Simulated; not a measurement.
# Sb: a trial structure relaxed

Aim: relax a trial structure of Sb and see where it ends.

Method: DFT PBE, scalar-relativistic, plane waves, PAW.

## Step 1: The structure to begin with

Symmetry: Pmma, No. 51, orthorhombic system. Conventional cell: a = 3.689 Å, b = 4.311 Å, c = 3.628 Å, α = 90.00°, β = 90.00°, γ = 90.00°. Around Sb (site symmetry mm2) lie 4 Sb at 2.51 to 2.67 Å.

Structure file:

```xyz
2
Lattice="3.6893 0.0000 0.0000 0.0000 4.3106 0.0000 0.0000 0.0000 3.6283" Properties=species:S:1:pos:R:3 pbc="T T T"
Sb    0.9223    0.0000    2.7767
Sb    2.7670    0.0000    0.8515
```

The cell is invented: random cell by space group and Wyckoff sites (Pmma, No. 51). Its size is a rough estimate.

## Step 2: Probe: one point on a coarse mesh

Input file input.yaml:

```yaml
crystal:
  lattice:
    - [3.68932708, 0.0, 0.0]
    - [0.0, 4.31058488, 0.0]
    - [0.0, 0.0, 3.62825895]
  atoms:
    - { symbol: Sb, position: [0.25, 0.0, 0.76531149] }
    - { symbol: Sb, position: [0.75, 0.0, 0.23468851] }
basis:
  ecutwfc: 420
kpoints:
  mp_grid: { grid: [6, 4, 6] }
hamiltonian:
  xc: pbe
scf:
  occupations: { method: gaussian, width: 0.1 }
  lower_state_search: "off"
output:
  forces: true
  stress: true
  eigenvalues: true
```

Launch:

```
$ dft run input.yaml --threads 1 --pin off --max-ram 2560MiB --backend cpu --events-out ev --progress --plain --runs-dir out
```

Standard output, cut to the lines that bear on the results:

```text
[...]
SCF converged after 6 iterations
Free energy (F): -12965.849031 eV
[...]
E sigma→0 (E₀):  -12965.845520 eV
Entropy (-TS):   -0.007023 eV (-3.511 meV/atom)
Fermi energy:    10.432444 eV
[...]
--- Forces (eV/Å), atoms counted from 1 ---
  atom   1  Sb     0.00000000     0.00000000    -2.00950374
  atom   2  Sb     0.00000000     0.00000000     2.00950374
[...]
--- Stress (GPa, compression-positive) ---
       51.992278       0.000000       0.000000
        0.000000      -1.820955       0.000000
        0.000000       0.000000      50.173468
  P = ⅓ Tr σ = 33.4483 GPa (334.483 kbar)
--- Band table (eV; the first three rows and the last of 48) ---
  k-point 0: bands = ["-19.7326", "-19.3719", "-19.1924", "-19.0403", "-19.0316", "-18.7701", "-18.7545", "-18.7414", "-18.6737", "-18.4415", "-4.0666", "6.6170", "6.7754", "7.0187", "7.7303", "12.3139", "13.0334", "15.4065", "18.3215"]
[...]
```

It took 5.5 s on 1 thread of Arm Neoverse N1, shared host; peak memory 0.32 GiB.

From the probe: pressure 33.4 GPa, largest force 2.01 eV/Å, gap on this mesh none (metal). A guess like this is first relaxed loosely on the coarse mesh.

## Step 3: Coarse relaxation

input.yaml, as its differences from that of step 2:

```diff
@@ -21 +21,6 @@
   eigenvalues: true
+relax:
+  adjacent_minimum: "off"
+  f_tol: 0.04
+  max_steps: 70
+  cell: { stress_tol: 0.4 }
```

Launch:

```
$ dft run input.yaml --threads 1 --pin off --max-ram 2560MiB --backend cpu --events-out ev --progress --plain --runs-dir out
```

Standard output:

```text
Warning: RAYON_NUM_THREADS=1 ignored (pool sized by the plan → 1); use --threads N
Engine: dft, aarch64-unknown-linux-gnu
Pseudopotentials: kind: paw
Pseudopotential: Sb, paw, valence charge 15, recommended cutoff 420 eV (normal), Sb.paw
Functional definition: PBE
  parameter kappa = 0.804
  parameter beta = 0.06672455060314922
  exchange = pbe_x(kappa = kappa, mu = beta*pi^2/3)
  correlation = pbe_c(beta = beta)
Crystal: 2 atoms, lattice volume = 57.701 Å³
Basis set: ecut = 420 eV, 1147 PW (Γ), exchange–correlation on 50×60×50 points (8 copies of the dense FFT grid, shifted against one another)
Bands: 19, of which v1, the nominal top of the filled ones, is band 15 counted from 1 (14 counted from 0)
Symmetry: 8 space group operations
Space group: Pmma (ITA 51), of the structure as read, at distance tolerance 3.9e-5 Å
k-points: 48 of 144
Non-local potential: Sb, projectors of the file, l = 0: 2, l = 1: 2, l = 2: 2, l = 3: 2
PAW form: soft (Blöchl's): semilocal exchange-correlation on the pseudo side does not see the compensation charge
PAW one-centre angular grid: Sb, 590 points (default); XC on 64 Gauss nodes
Initial density: superposition of atomic densities (neutral atoms: chi_scale 0, normalization atom), corrected by the library's trained network
Initial wavefunctions: pseudopotential atomic-orbital guess
Functional: x = pbe(κ = 0.804, μ = 0.2195149727645171), c = pbe(β = 0.06672455060314922)
SCF iter   1: F=—  HF=-12965.851127 eV  |F-HF|=—  |Δ(HF+E_count)|=         —  Δρ=3.58e-3  dr2=1.06e-2  ethr=1.77e-3  ⟨swp⟩=6.1  Hψ=4783  notcnv=0
preconditioner: auto → LDOS  [metal: Δε(μ)=0.062 eV  Ē_g=10.044 eV  σ=0.100 eV  W_gap=0.33  n_scr=18 (ndim 8)  ℏωp=15.5 eV  f_vac=0.073  D(μ)=1.49/eV (n_scr^D=6)  β→1.0]
SCF iter   2: F=—  HF=-12965.848883 eV  |F-HF|=—  |Δ(HF+E_count)|=   2.24e-3  Δρ=1.22e-3  dr2=7.87e-4  ethr=3.52e-5  ⟨swp⟩=2.3  Hψ=1790  notcnv=0  defer=1
SCF iter   3: F=—  HF=-12965.849042 eV  |F-HF|=—  |Δ(HF+E_count)|=   1.59e-4  Δρ=3.53e-4  dr2=7.74e-5  ethr=2.62e-6  ⟨swp⟩=2.0  Hψ=1630  notcnv=0  defer=1
SCF iter   4: F=—  HF=-12965.849029 eV  |F-HF|=—  |Δ(HF+E_count)|=   1.31e-5  Δρ=1.23e-4  dr2=9.07e-6  ethr=2.58e-7  ⟨swp⟩=2.0  Hψ=1630  notcnv=0  defer=1
SCF iter   5: F=—  HF=-12965.849031 eV  |F-HF|=—  |Δ(HF+E_count)|=   2.22e-6  Δρ=3.45e-5  dr2=6.36e-7  ethr=3.02e-8  ⟨swp⟩=2.0  Hψ=1628  notcnv=0  defer=1
SCF iter   6: F=-12965.849031 eV  HF=-12965.849031 eV  |F-HF|=2.37e-8  |Δ(HF+E_count)|=   3.25e-7  Δρ=6.69e-6  dr2=1.71e-8  ethr=3.33e-10  ⟨swp⟩=7.4  Hψ=4733  notcnv=0
SCF 1 converged in 6 iterations: F = -12965.849031 eV  dr2 = 1.71e-8
relax step   1: F+E_penalty+E_count = -12965.84903141 eV  Δ(F+E_penalty+E_count) = +0.000e0 eV  max|allowed force component| = 2.010e0 eV/Å  Δτ_max = 0.0000 Å  P = +33.448 GPa  Ω = 57.701 Å³  (6 SCF iters, dr2 threshold 1.00e-7 eV, accepted)
Crystal: 2 atoms, lattice volume = 63.262 Å³
Basis set: ecut = 420 eV, 1243 PW (Γ), exchange–correlation on 50×60×50 points (8 copies of the dense FFT grid, shifted against one another)
Initial density: handed on by an earlier stage of this run
Initial wavefunctions: those handed on with the density
iter 1 solved again at ethr=7.08e-5 eV; its pass at ethr=3.10e-3 eV (dr2=2.12e-2 eV) is discarded
SCF iter   1: F=—  HF=-12967.223347 eV  |F-HF|=—  |Δ(HF+E_count)|=         —  Δρ=5.09e-3  dr2=2.11e-2  ethr=7.08e-5  ⟨swp⟩=1.2  Hψ=6616  notcnv=0
preconditioner: auto → LDOS  [metal: Δε(μ)=0.043 eV  Ē_g=9.386 eV  σ=0.100 eV  W_gap=0.24  n_scr=18 (ndim 8)  ℏωp=14.8 eV  f_vac=0.081  D(μ)=1.18/eV (n_scr^D=6)  β→1.0]
SCF iter   2: F=—  HF=-12967.220912 eV  |F-HF|=—  |Δ(HF+E_count)|=   2.43e-3  Δρ=2.11e-3  dr2=2.82e-3  ethr=7.03e-5  ⟨swp⟩=2.2  Hψ=1801  notcnv=0
SCF iter   3: F=—  HF=-12967.220941 eV  |F-HF|=—  |Δ(HF+E_count)|=   2.84e-5  Δρ=1.16e-3  dr2=1.14e-3  ethr=9.40e-6  ⟨swp⟩=2.0  Hψ=1637  notcnv=0
SCF iter   4: F=—  HF=-12967.220594 eV  |F-HF|=—  |Δ(HF+E_count)|=   3.46e-4  Δρ=3.20e-4  dr2=8.42e-5  ethr=3.81e-6  ⟨swp⟩=2.1  Hψ=1595  notcnv=0
SCF iter   5: F=—  HF=-12967.220567 eV  |F-HF|=—  |Δ(HF+E_count)|=   2.68e-5  Δρ=8.31e-5  dr2=5.22e-6  ethr=2.81e-7  ⟨swp⟩=3.0  Hψ=1639  notcnv=0
SCF iter   6: F=-12967.220566 eV  HF=-12967.220566 eV  |F-HF|=7.31e-8  |Δ(HF+E_count)|=   1.09e-6  Δρ=1.19e-5  dr2=1.22e-7  ethr=6.67e-10  ⟨swp⟩=5.6  Hψ=4956  notcnv=0
SCF 2 converged in 6 iterations: F = -12967.220566 eV  dr2 = 1.22e-7
relax step   2: F+E_penalty+E_count = -12967.22056628 eV  Δ(F+E_penalty+E_count) = -1.372e0 eV  max|allowed force component| = 1.316e-1 eV/Å  Δτ_max = 0.0414 Å  P = +15.533 GPa  Ω = 63.262 Å³  energy of the carried Pulay correction = -1.560e-3 eV  (6 SCF iters, dr2 threshold 2.00e-7 eV, accepted)
Crystal: 2 atoms, lattice volume = 66.619 Å³
Basis set: ecut = 420 eV, 1301 PW (Γ), exchange–correlation on 50×60×50 points (8 copies of the dense FFT grid, shifted against one another)
iter 1 solved again at ethr=2.41e-5 eV; its pass at ethr=3.10e-3 eV (dr2=7.22e-3 eV) is discarded
SCF iter   1: F=—  HF=-12967.833449 eV  |F-HF|=—  |Δ(HF+E_count)|=         —  Δρ=3.01e-3  dr2=7.19e-3  ethr=2.41e-5  ⟨swp⟩=1.5  Hψ=6556  notcnv=0
preconditioner: auto → LDOS  [metal: Δε(μ)=0.048 eV  Ē_g=8.898 eV  σ=0.100 eV  W_gap=0.25  n_scr=18 (ndim 8)  ℏωp=14.4 eV  f_vac=0.048  D(μ)=1.55/eV (n_scr^D=6)  β→1.0]
SCF iter   2: F=—  HF=-12967.833722 eV  |F-HF|=—  |Δ(HF+E_count)|=   2.73e-4  Δρ=9.04e-4  dr2=6.40e-4  ethr=2.40e-5  ⟨swp⟩=2.0  Hψ=1145  notcnv=0
SCF iter   3: F=—  HF=-12967.833856 eV  |F-HF|=—  |Δ(HF+E_count)|=   1.33e-4  Δρ=6.74e-4  dr2=3.88e-4  ethr=2.13e-6  ⟨swp⟩=2.0  Hψ=1635  notcnv=0
SCF iter   4: F=—  HF=-12967.833728 eV  |F-HF|=—  |Δ(HF+E_count)|=   1.27e-4  Δρ=1.26e-4  dr2=1.15e-5  ethr=1.29e-6  ⟨swp⟩=2.0  Hψ=1631  notcnv=0
SCF iter   5: F=—  HF=-12967.833730 eV  |F-HF|=—  |Δ(HF+E_count)|=   1.39e-6  Δρ=2.40e-5  dr2=4.05e-7  ethr=3.82e-8  ⟨swp⟩=2.0  Hψ=1637  notcnv=0
SCF iter   6: F=-12967.833730 eV  HF=-12967.833730 eV  |F-HF|=1.31e-8  |Δ(HF+E_count)|=   2.34e-7  Δρ=8.55e-6  dr2=3.53e-8  ethr=6.67e-10  ⟨swp⟩=7.0  Hψ=4750  notcnv=0
SCF 3 converged in 6 iterations: F = -12967.833730 eV  dr2 = 3.53e-8
relax step   3: F+E_penalty+E_count = -12967.83373004 eV  Δ(F+E_penalty+E_count) = -6.132e-1 eV  max|allowed force component| = 4.034e-2 eV/Å  Δτ_max = 0.0047 Å  P = +6.701 GPa  Ω = 66.619 Å³  energy of the carried Pulay correction = -2.435e-3 eV  (6 SCF iters, dr2 threshold 2.00e-7 eV, accepted)
[... from here on, the SCF cycles and remarks between the steps are left out ...]
relax step   4: F+E_penalty+E_count = -12968.12701543 eV  Δ(F+E_penalty+E_count) = -2.933e-1 eV  max|allowed force component| = 4.266e-3 eV/Å  Δτ_max = 0.0032 Å  P = +2.112 GPa  Ω = 67.243 Å³  energy of the carried Pulay correction = -2.592e-3 eV  (5 SCF iters, dr2 threshold 2.00e-7 eV, accepted)
relax step   5: F+E_penalty+E_count = -12968.32613626 eV  Δ(F+E_penalty+E_count) = -1.991e-1 eV  max|allowed force component| = 5.750e-3 eV/Å  Δτ_max = 0.0018 Å  P = -0.089 GPa  Ω = 65.960 Å³  energy of the carried Pulay correction = -2.267e-3 eV  (5 SCF iters, dr2 threshold 2.00e-7 eV, accepted)
relax step   6: F+E_penalty+E_count = -12968.55093945 eV  Δ(F+E_penalty+E_count) = -2.248e-1 eV  max|allowed force component| = 4.056e-3 eV/Å  Δτ_max = 0.0018 Å  P = -1.591 GPa  Ω = 63.843 Å³  energy of the carried Pulay correction = -1.715e-3 eV  (5 SCF iters, dr2 threshold 2.00e-7 eV, accepted)
relax step   7: F+E_penalty+E_count = -12968.68097346 eV  Δ(F+E_penalty+E_count) = -1.300e-1 eV  max|allowed force component| = 1.638e-3 eV/Å  Δτ_max = 0.0018 Å  P = -0.646 GPa  Ω = 60.451 Å³  energy of the carried Pulay correction = -7.899e-4 eV  (5 SCF iters, dr2 threshold 2.00e-7 eV, accepted)
relax step   8: F+E_penalty+E_count = -12968.68366285 eV  Δ(F+E_penalty+E_count) = -2.689e-3 eV  max|allowed force component| = 1.208e-4 eV/Å  Δτ_max = 0.0010 Å  P = +0.621 GPa  Ω = 58.557 Å³  energy of the carried Pulay correction = -2.499e-4 eV  (6 SCF iters, dr2 threshold 2.00e-7 eV, accepted)
relax step   9: F+E_penalty+E_count = -12968.68986012 eV  Δ(F+E_penalty+E_count) = -6.197e-3 eV  max|allowed force component| = 1.631e-4 eV/Å  Δτ_max = 0.0000 Å  P = +0.022 GPa  Ω = 59.386 Å³  energy of the carried Pulay correction = -4.883e-4 eV  (4 SCF iters, dr2 threshold 2.00e-7 eV, accepted)
relax step  10: F+E_penalty+E_count = -12968.69113913 eV  Δ(F+E_penalty+E_count) = -1.279e-3 eV  max|allowed force component| = 1.026e-5 eV/Å  Δτ_max = 0.0001 Å  P = +0.055 GPa  Ω = 59.349 Å³  energy of the carried Pulay correction = -4.779e-4 eV  (3 SCF iters, dr2 threshold 2.00e-7 eV, accepted)
relax step  11: F+E_penalty+E_count = -12968.71718082 eV  Δ(F+E_penalty+E_count) = -2.604e-2 eV  max|allowed force component| = 1.021e-5 eV/Å  Δτ_max = 0.0000 Å  P = +0.928 GPa  Ω = 59.349 Å³  stress off target by 1.50e0 GPa  SCF on the basis re-selected at this cell (its energy is not comparable with the rows above)  (5 SCF iters)
relax step  12: F+E_penalty+E_count = -12968.72035958 eV  Δ(F+E_penalty+E_count) = -3.179e-3 eV  max|allowed force component| = 1.237e-4 eV/Å  Δτ_max = 0.0001 Å  P = +0.160 GPa  Ω = 60.064 Å³  energy of the carried Pulay correction = -1.540e-4 eV  (4 SCF iters, dr2 threshold 2.00e-7 eV, accepted)
iter 1 solved again at ethr=4.07e-7 eV; its pass at ethr=3.10e-3 eV (dr2=1.22e-4 eV) is discarded
SCF iter   1: F=—  HF=-12968.720506 eV  |F-HF|=—  |Δ(HF+E_count)|=         —  Δρ=1.29e-5  dr2=3.48e-8  ethr=4.07e-7  ⟨swp⟩=2.8  Hψ=6800  notcnv=0
eigensolver tolerance schedule: the retry pair's looser diagonalisation over-reported the residual by 3505.08 of it (diagonalisation noise at 0.85 of the residual, at the tolerance the schedule requests for it); recorded, not acted on — ethr = c·dr2/N_el stays at c = 1.0e-1
SCF iter   2: F=—  HF=-12968.720515 eV  |F-HF|=—  |Δ(HF+E_count)|=   9.69e-6  Δρ=7.10e-6  dr2=1.73e-8  ethr=1.16e-10  ⟨swp⟩=2.7  Hψ=1749  notcnv=0
SCF iter   3: F=-12968.720515 eV  HF=-12968.720515 eV  |F-HF|=1.01e-9  |Δ(HF+E_count)|=   2.92e-8  Δρ=1.32e-6  dr2=1.15e-9  ethr=4.27e-12  ⟨swp⟩=4.8  Hψ=4610  notcnv=0
SCF 13 converged in 3 iterations: F = -12968.720515 eV  dr2 = 1.15e-9
relax step  13: F+E_penalty+E_count = -12968.72051531 eV  Δ(F+E_penalty+E_count) = -1.557e-4 eV  max|allowed force component| = 1.222e-4 eV/Å  Δτ_max = 0.0000 Å  P = +0.156 GPa  Ω = 60.064 Å³  stress off target by 2.40e-1 GPa  SCF on the basis re-selected at this cell (its energy is not comparable with the rows above)  (3 SCF iters)
basis re-selected at this cell: Δ(F+E_penalty+E_count) = -1.557e-4 eV, ΔP = -0.004 GPa vs the last step (what re-selecting the basis moved, of the pressure what is left beyond the Pulay correction that the steps carried, after the strain that the cell walked since its last selection, with what the two solves' SCF thresholds leave and, on support functions, any second-order correction that the steps lacked; it is no measure of the basis error at this ecutwfc). This SCF's stress stands 2.40e-1 GPa from its target on what of the cell is left free (relax.cell.stress_tol is 4.00e-1 GPa) and its largest allowed force component is 1.22e-4 eV/Å (relax.f_tol is 4.00e-2 eV/Å): within both
SCF converged after 3 iterations
Free energy (F): -12968.720515 eV
Harris-Foulkes:  -12968.720515 eV  (|F-HF|=1.01e-9)
Internal energy: -12968.716338 eV  (E = F + TS)
E sigma→0 (E₀):  -12968.718427 eV
Entropy (-TS):   -0.004177 eV (-2.089 meV/atom)
Fermi energy:    9.698843 eV
--- Per-component energies (eV) ---
  E_band       = -337.831294
  E_kinetic    = 413.030995
  E_local      = -3159.675861  (includes V_loc(G=0)·N_el)
  E_nonlocal   = 724.272201
  E_hartree    = 1432.616782
  E_xc         = -276.529031
  E_vxc        = -192.043849  (∫ρ·V_xc dr)
  E_paw        = -9150.599622  (= ΣΔE_a)
  E_vpaw       = -988.649841  (= ΣTr[D̂ρ^β])
  E_aug_tail   = -0.000003  (compensation charges beyond the density's cutoff)
  E_ewald      = -2951.831800
  E_smearing   = -0.004177  (= −TS)
  E_closure    = 0.000000  (closes the sum)
  Σ components = -12968.720515   (vs F -12968.720515, Δ=0.00e0)
--- Forces (eV/Å), atoms counted from 1 ---
  atom   1  Sb     0.00000000     0.00000000    -0.00012222
  atom   2  Sb     0.00000000     0.00000000     0.00012222
  max |Σ_I F_I| component: 0.00e0 eV/Å
--- Stress (GPa, compression-positive) ---
        0.180874       0.000000       0.000000
        0.000000       0.046784       0.000000
        0.000000       0.000000       0.240335
  P = ⅓ Tr σ = 0.1560 GPa (1.560 kbar)
--- Band table (eV; the first three rows and the last of 48) ---
  k-point 0: bands = ["-19.4134", "-19.3247", "-19.3198", "-19.2366", "-19.2364", "-19.2161", "-19.1933", "-19.1838", "-19.1837", "-19.1069", "-2.5242", "3.1438", "6.4495", "6.4603", "11.8011", "12.1874", "13.7837", "13.7878", "15.9934"]
  k-point 1: bands = ["-19.3937", "-19.3171", "-19.3106", "-19.2332", "-19.2330", "-19.2230", "-19.2009", "-19.1875", "-19.1873", "-19.1283", "-2.3072", "2.2875", "6.7170", "7.0671", "12.0161", "12.4626", "12.7045", "13.0875", "15.8381"]
  k-point 2: bands = ["-19.3394", "-19.2964", "-19.2858", "-19.2421", "-19.2240", "-19.2234", "-19.2224", "-19.1976", "-19.1969", "-19.1863", "-1.6618", "0.7759", "7.5078", "8.1319", "10.4905", "10.9595", "12.6422", "14.7846", "15.4557"]
  k-point 47: bands = ["-19.3161", "-19.3161", "-19.2754", "-19.2754", "-19.2471", "-19.2471", "-19.2024", "-19.2024", "-19.1190", "-19.1190", "2.1321", "2.1321", "5.7896", "5.7896", "6.8018", "6.8018", "12.0580", "12.0580", "17.6060"]
--- Relaxed structure (11 steps of the walk, 11 accepted, 2 SCFs on fresh bases) ---
  F+E_penalty+E_count = -12968.72051531 eV   max|allowed force component| = 1.222e-4 eV/Å   (the final SCF, on the basis selected at the relaxed cell)
  cell:  # Å, volume = 60.0640 Å³
    - [4.290081724571515, 0.0, 0.0]
    - [0.0, 3.2663521518049587, 0.0]
    - [0.0, 0.0, 4.286331020852239]
  atoms:
    - { symbol: Sb, position: [0.25, 0.0, 0.7500320111151372] }
    - { symbol: Sb, position: [0.75, 0.0, 0.2499679888848628] }
```

Wall time 77 s (1 thread of Arm Neoverse N1, shared host); peak memory 0.34 GiB.

Relaxation path:

```csv
step,energy from step 1 (eV/cell),largest force component (eV/Å),pressure (GPa),volume (Å³)
1,0.0000,2.0095,33.45,57.70
2,-1.3715,0.1316,15.53,63.26
3,-1.9847,0.0403,6.70,66.62
4,-2.2780,0.0043,2.11,67.24
5,-2.4771,0.0057,-0.09,65.96
6,-2.7019,0.0041,-1.59,63.84
7,-2.8319,0.0016,-0.65,60.45
8,-2.8346,0.0001,0.62,58.56
9,-2.8408,0.0002,0.02,59.39
10,-2.8421,0.0000,0.06,59.35
11,-2.8682,0.0000,0.93,59.35
12,-2.8713,0.0001,0.16,60.06
13,-2.8715,0.0001,0.16,60.06
```

Step 1 is the start. Steps 11, 13 each repeat the geometry before them on a plane-wave basis chosen anew, so the energy can jump there without any move.

|  | before | after | change |
| --- | --- | --- | --- |
| a (Å) | 3.689 | 4.290 | +16.3 % |
| b (Å) | 4.311 | 3.266 | -24.2 % |
| c (Å) | 3.628 | 4.286 | +18.1 % |
| volume (Å³/atom) | 28.85 | 30.03 | +4.1 % |
| shortest distance (Å) | 2.511 | 3.032 | +20.8 % |
| space group (0.01 Å) | Pmma | P4/mmm | changed |

## Step 4: Coarse relaxation, continued

The end of the coarse run is made exact in the group found at a tolerance of 0.06 Å and reduced to its primitive cell, now 1 atoms.

Input file input.yaml:

```yaml
crystal:
  lattice:
    - [3.0322200952, 0.0, 0.0]
    - [0.0, 3.0322200952, 0.0]
    - [0.0, 0.0, 3.2663521518]
  atoms:
    - { symbol: Sb, position: [0.0, 0.0, 0.0] }
basis:
  ecutwfc: 420
kpoints:
  mp_grid: { grid: [6, 6, 6] }
hamiltonian:
  xc: pbe
scf:
  occupations: { method: gaussian, width: 0.1 }
  lower_state_search: "off"
output:
  forces: true
  stress: true
  eigenvalues: true
relax:
  adjacent_minimum: "off"
  f_tol: 0.04
  max_steps: 70
  cell: { stress_tol: 0.4 }
```

Launch:

```
$ dft run input.yaml --threads 1 --pin off --max-ram 2560MiB --backend cpu --events-out ev --progress --plain --runs-dir out
```

Standard output, cut to the lines that bear on the results:

```text
[...]
relax step   4: F+E_penalty+E_count = -6484.46817207 eV  Δ(F+E_penalty+E_count) = -8.398e-5 eV  max|allowed force component| = 0.000e0 eV/Å  Δτ_max = 0.0000 Å  P = -0.222 GPa  Ω = 30.553 Å³  stress off target by 3.07e-1 GPa  SCF on the basis re-selected at this cell (its energy is not [...]
SCF converged after 3 iterations
Free energy (F): -6484.468172 eV
[...]
E sigma→0 (E₀):  -6484.466052 eV
Entropy (-TS):   -0.004239 eV (-4.239 meV/atom)
Fermi energy:    9.824262 eV
[...]
--- Forces (eV/Å), atoms counted from 1 ---
  atom   1  Sb     0.00000000     0.00000000     0.00000000
[...]
--- Stress (GPa, compression-positive) ---
       -0.306541       0.000000       0.000000
        0.000000      -0.306541       0.000000
        0.000000       0.000000      -0.053561
  P = ⅓ Tr σ = -0.2222 GPa (-2.222 kbar)
--- Band table (eV; the first three rows and the last of 40) ---
  k-point 0: bands = ["-19.5480", "-19.5106", "-19.3705", "-19.3652", "-19.3652", "-2.5919", "12.3291", "13.0800", "13.0800", "16.4013", "16.8914", "17.8544"]
[...]
--- Relaxed structure (3 steps of the walk, 3 accepted, 1 SCFs on fresh bases) ---
  F+E_penalty+E_count = -6484.46817207 eV   max|allowed force component| = 0.000e0 eV/Å   (the final SCF, on the basis selected at the relaxed cell)
  cell:  # Å, volume = 30.5528 Å³
    - [3.097303328445487, -1.8787675817971593e-34, 0.0]
    - [-1.8787675817971593e-34, 3.097303328445487, 0.0]
    - [0.0, 0.0, 3.1848135786637095]
  atoms:
    - { symbol: Sb, position: [0.0, 0.0, 0.0] }
```

It took 7.7 s on 1 thread of Arm Neoverse N1, shared host; peak memory 0.28 GiB.

[end of part 1 of 2]
